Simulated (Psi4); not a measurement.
# HF/6-311+G(d,p) run of BCl3 (boron trichloride)

What is the vertical ionisation energy of BCl3 (boron trichloride) at HF/6-311+G**? 

Program for the calculation: Psi4 1.11.

2 further runs of the same task are left out: 2 set aside as unsound or not needed.

**1. The structure to begin with**

BCl3: 4 atoms, total charge 0, spin state singlet. SMILES: `ClB(Cl)Cl`. Geometry: relaxed at PBE0-D4/def2-TZVP.

Bond lengths: Cl1–B2 1.737 Å, B2–Cl3 1.737 Å, B2–Cl4 1.737 Å. Angles: Cl1–B2–Cl3 120.0°, Cl1–B2–Cl4 120.0°, Cl3–B2–Cl4 120.0°.

**2. Energy and forces at HF/6-311+G(d,p)**

job.inp reads:

```
memory 2200 mb

molecule {
  Cl
  B 1 1.737073
  Cl 2 1.737081 1 119.99953
  Cl 2 1.737051 1 119.99901 3 179.99938
  symmetry c1
}

set basis 6-311+G**
set puream true
set e_convergence 1e-09
set d_convergence 1e-08
set scf_type pk

e_tot, wfn = gradient('scf', return_wfn=True)
print_variables()
```

Command:

```bash
psi4 -n 1 job.inp job.out
```

job.out:

```text
[...]
  Running in c1 symmetry.
[...]
  Nuclear repulsion =  230.173186418441304
[...]
  Multiplicity = 1
[...]
  Nalpha       = 28
  Nbeta        = 28
[...]
    Number of basis functions: 112
[...]
   @RHF iter   1: -1403.30600691693849   -1.74542e-01   2.28999e-03 DIIS/ADIIS
[...]
   @RHF iter   9: -1403.33954124475849   -7.91260e-11   9.95790e-09 DIIS
[...]
    Orbital Energies [Eh]
    ---------------------
    Doubly Occupied:
       1A   -104.861420     2A   -104.861418     3A   -104.861416
       4A    -10.590144     5A    -10.590141     6A    -10.590113
       7A     -8.058163     8A     -8.058159     9A     -8.058158
      10A     -8.055847    11A     -8.055843    12A     -8.055841
      13A     -8.055476    14A     -8.055473    15A     -8.055471
      16A     -7.779499    17A     -1.187000    18A     -1.124443
      19A     -1.124438    20A     -0.710223    21A     -0.616608
      22A     -0.616605    23A     -0.559850    24A     -0.496342
      25A     -0.496340    26A     -0.486255    27A     -0.486253
      28A     -0.459877
[...]
  @RHF Final Energy: -1403.33954124475849
   => Energetics <=
    Nuclear Repulsion Energy =            230.1731864184413041
    One-Electron Energy =               -2397.0118272977688321
    Two-Electron Energy =                 763.4990996345691201
    Total Energy =                      -1403.3395412447584931
[...]
 Multipole Moments:
 ------------------------------------------------------------------------------------
     Multipole            Electronic (a.u.)      Nuclear  (a.u.)        Total (a.u.)
 ------------------------------------------------------------------------------------
 L = 1.  Multiply by 2.5417464519 to convert [e a0] to [Debye]
 Dipole X            :         -0.0000074            0.0000033           -0.0000041
 Dipole Y            :          0.0000572           -0.0000036            0.0000536
 Dipole Z            :          0.0000419           -0.0000091            0.0000328
 Magnitude           :                                                    0.0000629
[...]
  -Total Gradient:
     Atom            X                  Y                   Z
    ------   -----------------  -----------------  -----------------
       1        0.000000307644     0.000001475087     0.006835954015
       2       -0.000000858756     0.000010397595     0.000004892199
       3        0.000000307617     0.005914227676    -0.003416180014
       4        0.000000243496    -0.005926100356    -0.003424666190
[...]
```

Wall time 6.9 s (1 thread of Intel Xeon 6975P-C (Granite Rapids), shared host); peak memory 0.48 GiB.

**3. The doublet cation, same level**

bcl3.json reads:

```json
{
 "schema_name": "qcschema_input",
 "schema_version": 1,
 "molecule": {
  "schema_name": "qcschema_molecule",
  "schema_version": 2,
  "symbols": ["Cl", "B", "Cl", "Cl"],
  "geometry": [-0.48739816, 0.97593016, 3.0960139, 0.0, 0.0, -1.89e-05, 1.78014091, -2.68919366, -0.61227126, -1.29276164, 1.7132446, -2.48370484],
  "molecular_charge": 1,
  "molecular_multiplicity": 2,
  "fix_symmetry": "c1"
 },
 "driver": "gradient",
 "model": {
  "method": "hf",
  "basis": "6-311+G**"
 },
 "keywords": {
  "reference": "uhf",
  "puream": true,
  "e_convergence": 1e-09,
  "d_convergence": 1e-08,
  "scf_type": "pk",
  "maxiter": 100,
  "scf_properties": ["WIBERG_LOWDIN_INDICES", "MULLIKEN_CHARGES", "QUADRUPOLE"]
 }
}
```

Command:

```bash
psi4 --qcschema bcl3.json -n 1 --memory 2200MB
```

stdout:

```text
[...]
  Running in c1 symmetry.
[...]
  Nuclear repulsion =  230.173161837595160
[...]
  Multiplicity = 2
[...]
  Nalpha       = 28
  Nbeta        = 27
[...]
    Number of basis functions: 112
[...]
   @UHF iter   1: -1402.86229776625441    2.69166e-01   2.17291e-03 DIIS/ADIIS
[...]
   @UHF iter  15: -1402.90584752805762   -2.04636e-12   4.39776e-09 DIIS
[...]
   @S^2 Observed:                7.754122448E-01
[...]
    Orbital Energies [Eh]
    ---------------------
    Alpha Occupied:
       1A   -105.134783     2A   -105.134774     3A   -105.134765
       4A    -10.860003     5A    -10.859992     6A    -10.859967
       7A     -8.334157     8A     -8.334147     9A     -8.334138
      10A     -8.325369    11A     -8.325360    12A     -8.325351
      13A     -8.323220    14A     -8.323210    15A     -8.323202
      16A     -8.016361    17A     -1.446317    18A     -1.388661
      19A     -1.388648    20A     -0.954252    21A     -0.867002
      22A     -0.867000    23A     -0.799494    24A     -0.762674
      25A     -0.762673    26A     -0.739463    27A     -0.732040
      28A     -0.732030
    Alpha Virtual:
[...]
  @UHF Final Energy: -1402.90584752805762
   => Energetics <=
    Nuclear Repulsion Energy =            230.1731618375951598
    One-Electron Energy =               -2382.6984329934666675
    Two-Electron Energy =                 749.6194236278136032
    Total Energy =                      -1402.9058475280578477
  UHF NO Occupations:
  HONO-2 :   26  A 1.9945978
  HONO-1 :   27  A 1.9945966
[...]
 Multipole Moments:
 ------------------------------------------------------------------------------------
     Multipole            Electronic (a.u.)      Nuclear  (a.u.)        Total (a.u.)
 ------------------------------------------------------------------------------------
 L = 1.  Multiply by 2.5417464519 to convert [e a0] to [Debye]
 Dipole X            :         -0.0000216           -0.0000020           -0.0000236
 Dipole Y            :          0.0000313           -0.0000020            0.0000293
 Dipole Z            :         -0.0001607            0.0000100           -0.0001506
 Magnitude           :                                                    0.0001553
 L = 2.  Multiply by 1.3450342976 to convert [e a0^2] to [Debye ang]
 Quadrupole XX       :       -114.1103318           86.3207518          -27.7895800
 Quadrupole XY       :        124.4557112         -127.1196609           -2.6639497
[...]
  Mulliken Charges: (a.u.)
   Center  Symbol    Alpha    Beta     Spin     Total
       1    CL     8.48860  8.06449  0.42411  0.44692
       2     B     2.53420  2.80663 -0.27243 -0.34083
       3    CL     8.48860  8.06445  0.42415  0.44694
       4    CL     8.48860  8.06443  0.42418  0.44697
   Total alpha = 28.00000, Total beta = 27.00000, Total charge =  1.00000
  Wiberg Bond Indices using Orthogonal Lowdin Orbitals:
  Total Bond Index:
  Irrep: 1 Size: 4 x 4
[...]
  -Total Gradient:
     Atom            X                  Y                   Z
    ------   -----------------  -----------------  -----------------
       1       -0.001450796572     0.002904424615     0.009213995160
       2       -0.000004918335     0.000007544765    -0.000013709830
       3        0.005299579309    -0.008006053520    -0.001819886348
       4       -0.003843864410     0.005094084134    -0.007380398988
[...]
```

The result, in JSON:

```text
{
 "driver": "gradient",
 "model": {
  "method": "hf",
  "basis": "6-311+G**"
 },
 "success": true,
 "return_result": [-0.0014507965716605634, 0.0029044246149959596, 0.009213995160037847, -4.918334941075686e-06, 7.544765230978245e-06, -1.3709830446309464e-05, 0.00529957930942368, -0.008006053519726719, -0.0018198863477478788, -0.0038438644099576535, 0.00509408413373022, -0.007380398987678172],
 "properties": {
  "calcinfo_nbasis": 112,
  "calcinfo_nmo": 112,
  "calcinfo_nalpha": 28,
  "calcinfo_nbeta": 27,
  "calcinfo_natom": 4,
  "nuclear_repulsion_energy": 230.17316183759516,
  "return_energy": -1402.9058475280576,
  "return_gradient": [-0.0014507965716605634, 0.0029044246149959596, 0.009213995160037847, -4.918334941075686e-06, 7.544765230978245e-06, -1.3709830446309464e-05, 0.00529957930942368, -0.008006053519726719, -0.0018198863477478788, -0.0038438644099576535, 0.00509408413373022, -0.007380398987678172],
  "scf_one_electron_energy": -2382.6984329934667,
  "scf_two_electron_energy": 749.6194236278136,
  "scf_dipole_moment": [-2.3632242612592336e-05, 2.930351540753051e-05, -0.00015063845278451282],
  "scf_total_energy": -1402.9058475280576,
  "scf_total_gradient": [-0.0014507965716605634, 0.0029044246149959596, 0.009213995160037847, -4.918334941075686e-06, 7.544765230978245e-06, -1.3709830446309464e-05, 0.00529957930942368, -0.008006053519726719, -0.0018198863477478788, -0.0038438644099576535, 0.00509408413373022, -0.007380398987678172],
  "scf_iterations": 15
 }
}
```

Wall time 7.5 s (1 thread of Intel Xeon 6975P-C (Granite Rapids), shared host); peak memory 0.49 GiB.

**4. Results**

Level: HF/6-311+G**.

| quantity | value |
| --- | --- |
| singlet BCl3: total energy | -1403.33954 Eh |
| singlet BCl3: dipole moment | 0.00 D |
| singlet BCl3: HOMO energy | -12.51 eV |
| singlet BCl3: LUMO energy | 1.28 eV |
| singlet BCl3: HOMO–LUMO gap | 13.79 eV |
| singlet BCl3: largest force on an atom | 0.352 eV/Å |
| doublet cation: total energy | -1402.90585 Eh |
| doublet cation: HOMO energy (highest over α and β) | -17.51 eV |
| doublet cation: LUMO energy (lowest over α and β) | -11.11 eV |
| doublet cation: ⟨S²⟩ | 0.775 |
| doublet cation: largest force on an atom | 0.503 eV/Å |
| vertical ionisation energy (to the doublet cation) | 11.801 eV |

Removing an electron at fixed nuclei costs 11.80 eV (1139 kJ/mol). The largest force (singlet BCl3) is 0.35 eV/Å: the shape isn't a stationary point for this species at this level. −ε(HOMO) before ionisation, 12.51 eV, is 0.71 eV above this ionisation energy.
